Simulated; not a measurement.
**HF/STO-3G run of C3H2F4 (SMILES F/C=C/C(F)(F)F)**

What is the electronic atomisation energy of C3H2F4 at HF/STO-3G? 

The calculation is run with an electronic-structure code.

62 further runs of the same task are left out: 62 set aside as unsound or not needed.

## (1) The system as given

C3H2F4 has 9 atoms, charge 0, and is taken as a singlet. As SMILES, `F/C=C/C(F)(F)F`. Geometry: relaxed at PBE0-D4/def2-TZVP.

Bond lengths: F1–C2 1.325 Å, C2–C3 1.319 Å, C3–C4 1.485 Å, C4–F5 1.341 Å, C4–F6 1.341 Å, C4–F7 1.339 Å, C2–H8 1.083 Å, C3–H9 1.082 Å. Some angles: F1–C2–C3 121.5°, C2–C3–C4 121.6°, C3–C4–F5 111.3°, C3–C4–F6 111.3°, C3–C4–F7 112.7°, F5–C4–F6 106.6°, F5–C4–F7 107.3°, F6–C4–F7 107.3°, F1–C2–H8 113.1°, C3–C2–H8 125.3°.

## (2) A single-point energy at HF/STO-3G

Contents of job.yaml:

```yaml
crystal:
  periodic: [false, false, false]
  atoms:
    - {symbol: F, position_ang: [0.590290, -2.058840, 1.419150]}
    - {symbol: C, position_ang: [0.552520, -1.156780, 0.448730]}
    - {symbol: C, position_ang: [-0.245360, -0.108770, 0.511630]}
    - {symbol: C, position_ang: [-0.289000, 0.902920, -0.574830]}
    - {symbol: F, position_ang: [-1.519290, 1.000270, -1.099280]}
    - {symbol: F, position_ang: [0.030820, 2.122030, -0.117010]}
    - {symbol: F, position_ang: [0.551000, 0.620850, -1.578300]}
    - {symbol: H, position_ang: [1.230340, -1.380110, -0.366320]}
    - {symbol: H, position_ang: [-0.901340, 0.058430, 1.356220]}
basis:
  gaussian: {orbitals: STO-3G}
total_charge: 0
hamiltonian: {xc: hf}
accuracy: high
output: {orbitals: {seedname: orbitals}}
```

Launch:

```bash
dft run job.yaml --threads 1 --pin off --max-ram 3480MiB --events-out events.jsonl --progress --plain --runs-dir runs
```

The program printed:

```text
Warning: RAYON_NUM_THREADS=1 ignored (pool sized by the plan → 1); use --threads N
Functional definition: HF
  name "HF"
  exchange = exact_x
  correlation = 0
793 factors; integrals over basis functions are off by at most 4.8e-8 eV
mean field evaluation 1: about -13748.5563 eV, gradient 4.3e1 eV
mean field evaluation 2: about -13748.8706 eV, gradient 4.3e1 eV
mean field evaluation 4: about -13755.1004 eV, gradient 2.6e0 eV
mean field evaluation 8: about -13755.1339 eV, gradient 2.2e-4 eV
mean field -13755.13393490 eV, -505.4918485430 hartree, gradient 2.1e-8 eV, S^2 0.000000; 0 other end points of the search recorded, 0 dependent functions left out
reference -13755.13393490 eV, -505.4918485430 hartree; 28, 28 occupied and 9, 9 virtual orbitals, 793 factors
Total energy: -13755.13393490 eV, -505.4918485430 hartree
```

It took 0.48 s on 1 thread of Arm Neoverse V1, shared host.

## (3) The C atom at the same level

Contents of in.yaml:

```yaml
crystal:
  periodic: [false, false, false]
  atoms:
    - {symbol: C, position_ang: [0.000000, 0.000000, 0.000000]}
basis:
  gaussian: {orbitals: STO-3G}
magnetization: {spin_polarized: true, initial_magnetization: 2}
hamiltonian: {xc: hf}
accuracy: high
```

Run the same way, it converges to -37.19839 Eh (log not shown).

## (4) The F atom

Contents of run.yaml:

```yaml
crystal:
  periodic: [false, false, false]
  atoms:
    - symbol: F
      position_ang: [0.000000, 0.000000, 0.000000]
basis:
  gaussian: {orbitals: STO-3G}
magnetization: {spin_polarized: true, initial_magnetization: 1}
hamiltonian: {xc: hf}
accuracy: high
```

Run the same way, it converges to -97.98651 Eh (log not shown).

## (5) The H atom

Contents of in.yaml:

```yaml
crystal:
  periodic: [false, false, false]
  atoms:
    - {symbol: H, position_ang: [0.000000, 0.000000, 0.000000]}
basis:
  gaussian:
    orbitals: STO-3G
magnetization:
  spin_polarized: true
  initial_magnetization: 1
hamiltonian:
  xc: hf
accuracy: high
```

Run the same way, it converges to -0.46658 Eh (log not shown).

## (6) What came out

At HF/STO-3G:

```
                     quantity          value
       molecule: total energy  -505.49185 Eh
        molecule: HOMO energy       -9.08 eV
        molecule: LUMO energy        7.41 eV
      molecule: HOMO–LUMO gap       16.49 eV
         C atom: total energy   -37.19839 Eh
                 C atom: ⟨S²⟩          2.000
         F atom: total energy   -97.98651 Eh
                 F atom: ⟨S²⟩          0.750
         H atom: total energy    -0.46658 Eh
                 H atom: ⟨S²⟩          0.750
electronic atomisation energy      27.687 eV
```

Taking the molecule apart into free atoms costs 27.69 eV (2671 kJ/mol), before zero-point energy and without spin-orbit coupling. Hartree–Fock lacks the correlation of the bonding pairs, which as a rule makes this value much too low; in minimal bases other errors can mask that. In a minimal basis such a difference can be off by several eV, whatever the method.
